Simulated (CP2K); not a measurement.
# MNDO run of CH8AlPSi (SMILES C[SiH2][AlH][PH2])

What is the energy change on altering one bond length of CH8AlPSi at MNDO? The job is set up through an ASE script.

The results are computed with CP2K 2026.2.

3 further runs of the same task are left out: 3 set aside as unsound or not needed.

**1. The structure to begin with**

CH8AlPSi: 12 atoms, total charge 0, spin state singlet. SMILES: `C[SiH2][AlH][PH2]`. Geometry: a rough force-field guess. This is one conformer, not always the lowest.

Bond lengths: C1–Si2 1.849 Å, Si2–Al3 2.333 Å, Al3–P4 2.301 Å, C1–H5 1.173 Å, C1–H6 1.089 Å, C1–H7 1.105 Å, Si2–H8 1.437 Å, Si2–H9 1.426 Å, Al3–H10 1.634 Å, P4–H11 1.401 Å, P4–H12 1.497 Å. Some angles: C1–Si2–Al3 107.7°, Si2–Al3–P4 122.8°, C1–Si2–H8 109.4°, C1–Si2–H9 110.4°, Al3–Si2–H8 109.2°, Al3–Si2–H9 109.7°, Si2–C1–H5 107.2°, Si2–C1–H6 112.9°, Si2–C1–H7 112.3°, Si2–Al3–H10 120.1°.

**2. Energy and forces at MNDO**

File calc.py:

```python
import numpy as np
from ase import Atoms
from ase.calculators.cp2k import CP2K

atoms = Atoms(['C', 'Si', 'Al', 'P', 'H', 'H', 'H', 'H', 'H', 'H', 'H', 'H'],
              positions=[(-0.024000, 2.230200, -0.016000),
                         (-0.805100, 0.554400, -0.000600),
                         (0.890500, -1.015800, 0.316900),
                         (0.490000, -3.279900, 0.413000),
                         (-0.880100, 3.009900, -0.201100),
                         (0.434300, 2.493100, 0.936700),
                         (0.689900, 2.353100, -0.850900),
                         (-1.736400, 0.471900, 1.090500),
                         (-1.467600, 0.304100, -1.238000),
                         (2.437100, -0.524800, 0.507300),
                         (0.969800, -3.560500, -0.873500),
                         (-0.921300, -3.090900, -0.050200)])
atoms.set_cell([14.2, 16.6, 12.3])
atoms.center()
cp2k_input = """
&FORCE_EVAL
 METHOD QUICKSTEP
 &DFT
  CHARGE 0
  MULTIPLICITY 1
  &QS
   METHOD MNDO
   EPS_DEFAULT 1.0E-10
   &SE
    &COULOMB
     CUTOFF [angstrom] 50
     RC_RANGE [angstrom] 0
    &END COULOMB
    &EXCHANGE
     CUTOFF [angstrom] 50
     RC_RANGE [angstrom] 0
    &END EXCHANGE
   &END SE
  &END QS
  ! isolated system
  &POISSON
   PERIODIC NONE
   POISSON_SOLVER ANALYTIC
  &END POISSON
  &SCF
   SCF_GUESS ATOMIC
   EPS_SCF 1.0E-06
   MAX_SCF 150
   ADDED_MOS 2
   &DIAGONALIZATION
    ALGORITHM STANDARD
   &END DIAGONALIZATION
   &MIXING
    METHOD DIRECT_P_MIXING
    ALPHA 0.4
   &END MIXING
  &END SCF
  &PRINT
   &MOMENTS
    PERIODIC F
    REFERENCE COM
    MAX_MOMENT 1
   &END MOMENTS
   &MO ON
    ENERGIES T
    OCCUPATION_NUMBERS T
    NDIGITS 6
    &EACH
     QS_SCF 0
    &END EACH
    ADD_LAST NUMERIC
   &END MO
   &HIRSHFELD OFF
   &END HIRSHFELD
  &END PRINT
 &END DFT
 ! structure
 &SUBSYS
 &END SUBSYS
&END FORCE_EVAL
"""
calculator = CP2K(command="cp2k.psmp -s", label="run", inp=cp2k_input, basis_set=None, basis_set_file=None, potential_file=None, pseudo_potential=None, xc=None, cutoff=None, max_scf=None, charge=None, uks=False,
            force_eval_method=None, print_level="LOW", poisson_solver=None, stress_tensor=False)
atoms.calc = calculator
e = atoms.get_potential_energy()
f = atoms.get_forces()
print(f"energy = {e:.6f} eV")
print("forces (eV/angstrom):")
for s, v in zip(atoms.get_chemical_symbols(), f):
    print(f"{s:2s} {v[0]:10.5f} {v[1]:10.5f} {v[2]:10.5f}")
```

On the command line:

```sh
OMP_NUM_THREADS=1 python calc.py
```

Log:

```text
energy = -531.008024 eV
forces (eV/angstrom):
C    -2.60870    0.28416   -0.91407
Si    0.06187    0.32721    0.23303
Al    1.70024   -0.18904    0.30503
P    -2.20943    1.70089   -2.55912
H     1.56877   -1.27314    0.33044
H     0.32554    0.11150    0.26551
H     0.01840    0.02299    0.25270
H     0.70044    0.06547   -0.86872
H     0.43286    0.18438    0.80958
H    -2.43897   -0.93410   -0.31365
H    -0.39827    0.25215    1.42586
H     2.84724   -0.55248    1.03342
```

run.out:

```text
CP2K| version string:                                       CP2K version 2026.2
 CP2K| Input file name                                                   run.inp

[... 16 lines left out ...]
 *** WARNING in qs_kind_types.F:2264 :: Information provided in the input ***
[... 5 lines left out ...]
 *** WARNING in qs_kind_types.F:2264 :: Information provided in the input ***
[... 5 lines left out ...]
 *** WARNING in qs_kind_types.F:2264 :: Information provided in the input ***
[... 77 lines left out ...]
  *** SCF run converged in    19 steps ***
[... 9 lines left out ...]
  Heat of formation [kcal/mol]:                                44.64195824850290
[... 14 lines left out ...]
 SE_DIPOLE| Moment [a.u.]           0.33600741      -0.90503775       0.52979706
[... 1 line left out ...]
 SE_DIPOLE| Derivative [a.u.]       0.00000000       0.00000000       0.00000000
[... 27 lines left out ...]
 -------------------------------------------------------------------------------
```

Run time: 0.95 s. Hardware: 1 thread of Arm Neoverse V1, shared host.

**3. The distorted shape**

File job.py:

```python
import numpy as np
from ase import Atoms
from ase.calculators.cp2k import CP2K

atoms = Atoms(['C', 'Si', 'Al', 'P', 'H', 'H', 'H', 'H', 'H', 'H', 'H', 'H'],
              positions=[(-0.184409, 2.138183, -0.349454),
                         (-0.965509, 0.462383, -0.334054),
                         (0.730091, -1.107817, -0.016554),
                         (0.329591, -3.371917, 0.079546),
                         (-1.040509, 2.917883, -0.534554),
                         (0.434300, 2.493100, 0.936700),
                         (0.529491, 2.261083, -1.184354),
                         (-1.896809, 0.379883, 0.757046),
                         (-1.628009, 0.212083, -1.571454),
                         (2.276691, -0.616817, 0.173846),
                         (0.809391, -3.652517, -1.206954),
                         (-1.081709, -3.182917, -0.383654)])
atoms.set_cell([14.2, 16.6, 12.5])
atoms.center()
cp2k_input = """
&FORCE_EVAL
  METHOD QUICKSTEP
  &DFT
    &QS
      METHOD MNDO
      EPS_DEFAULT 1.0E-10
      &SE
        &COULOMB
          CUTOFF [angstrom] 50
          RC_RANGE [angstrom] 0
        &END COULOMB
        &EXCHANGE
          CUTOFF [angstrom] 50
          RC_RANGE [angstrom] 0
        &END EXCHANGE
      &END SE
    &END QS
    &POISSON
      PERIODIC NONE
      POISSON_SOLVER ANALYTIC
    &END POISSON
    &SCF
      SCF_GUESS ATOMIC
      EPS_SCF 1.0E-06
      MAX_SCF 150
      ADDED_MOS 2
      &DIAGONALIZATION
        ALGORITHM STANDARD
      &END DIAGONALIZATION
      &MIXING
        METHOD DIRECT_P_MIXING
        ALPHA 0.4
      &END MIXING
    &END SCF
    &PRINT
      &MOMENTS
        PERIODIC F
        REFERENCE COM
        MAX_MOMENT 1
      &END MOMENTS
      &MO ON
        ENERGIES T
        OCCUPATION_NUMBERS T
        NDIGITS 6
        &EACH
          QS_SCF 0
        &END EACH
        ADD_LAST NUMERIC
      &END MO
      &HIRSHFELD OFF
      &END HIRSHFELD
    &END PRINT
  &END DFT
  &SUBSYS
  &END SUBSYS
&END FORCE_EVAL
"""
calculator = CP2K(command="cp2k.psmp -s", label="gas", inp=cp2k_input, basis_set=None, basis_set_file=None, potential_file=None, pseudo_potential=None, xc=None, cutoff=None, max_scf=None, charge=None, uks=False,
            force_eval_method=None, print_level="LOW", poisson_solver=None, stress_tensor=False)
atoms.calc = calculator
e = atoms.get_potential_energy()
f = atoms.get_forces()
print(f"energy = {e:.6f} eV")
print("forces (eV/angstrom):")
for s, v in zip(atoms.get_chemical_symbols(), f):
    print(f"{s:2s} {v[0]:10.5f} {v[1]:10.5f} {v[2]:10.5f}")
```

On the command line:

```sh
OMP_NUM_THREADS=1 python job.py
```

Log:

```text
energy = -529.412003 eV
forces (eV/angstrom):
C    -0.32945    1.57033    3.85850
Si    0.27689    0.52812    0.52579
Al    1.69943   -0.18195    0.30364
P    -2.21092    1.69910   -2.55799
H     1.92510   -1.30139    0.73527
H    -2.61092   -1.49672   -5.72768
H     0.10438    0.13147    0.80161
H     0.69634    0.06308   -0.88181
H     0.44140    0.22190    0.80009
H    -2.44091   -0.93376   -0.31609
H    -0.39841    0.25253    1.42558
H     2.84708   -0.55270    1.03310
```

gas.out:

```text
CP2K| version string:                                       CP2K version 2026.2
 CP2K| Input file name                                                   gas.inp

[... 16 lines left out ...]
 *** WARNING in qs_kind_types.F:2264 :: Information provided in the input ***
[... 5 lines left out ...]
 *** WARNING in qs_kind_types.F:2264 :: Information provided in the input ***
[... 5 lines left out ...]
 *** WARNING in qs_kind_types.F:2264 :: Information provided in the input ***
[... 78 lines left out ...]
  *** SCF run converged in    20 steps ***
[... 9 lines left out ...]
  Heat of formation [kcal/mol]:                                81.44708288364707
[... 14 lines left out ...]
 SE_DIPOLE| Moment [a.u.]           0.36905467      -0.87643830       0.60238750
[... 1 line left out ...]
 SE_DIPOLE| Derivative [a.u.]       0.00000000       0.00000000       0.00000000
[... 27 lines left out ...]
 -------------------------------------------------------------------------------
```

Wall time 0.93 s (1 thread of Arm Neoverse V1, shared host).

**4. What came out**

Level: MNDO.

| quantity | value |
| --- | --- |
| first shape: total energy | -19.51419 Eh |
| first shape: dipole moment | 2.80 D |
| first shape: HOMO energy | -9.21 eV |
| first shape: LUMO energy | -1.21 eV |
| first shape: HOMO–LUMO gap | 8.00 eV |
| first shape: heat of formation | 44.6 kcal/mol |
| distorted shape: total energy | -19.45553 Eh |
| distorted shape: dipole moment | 2.86 D |
| distorted shape: HOMO energy | -9.22 eV |
| distorted shape: LUMO energy | -1.21 eV |
| distorted shape: HOMO–LUMO gap | 8.01 eV |
| distorted shape: heat of formation | 81.4 kcal/mol |
| energy change with the C1–H6 bond stretched from 1.089 to 1.471 Å | 1.596 eV |

What this shows: With the C1–H6 bond stretched from 1.089 to 1.471 Å the energy rises by 1.60 eV (154 kJ/mol). The first shape isn't relaxed at this level, so the change isn't measured from a minimum.
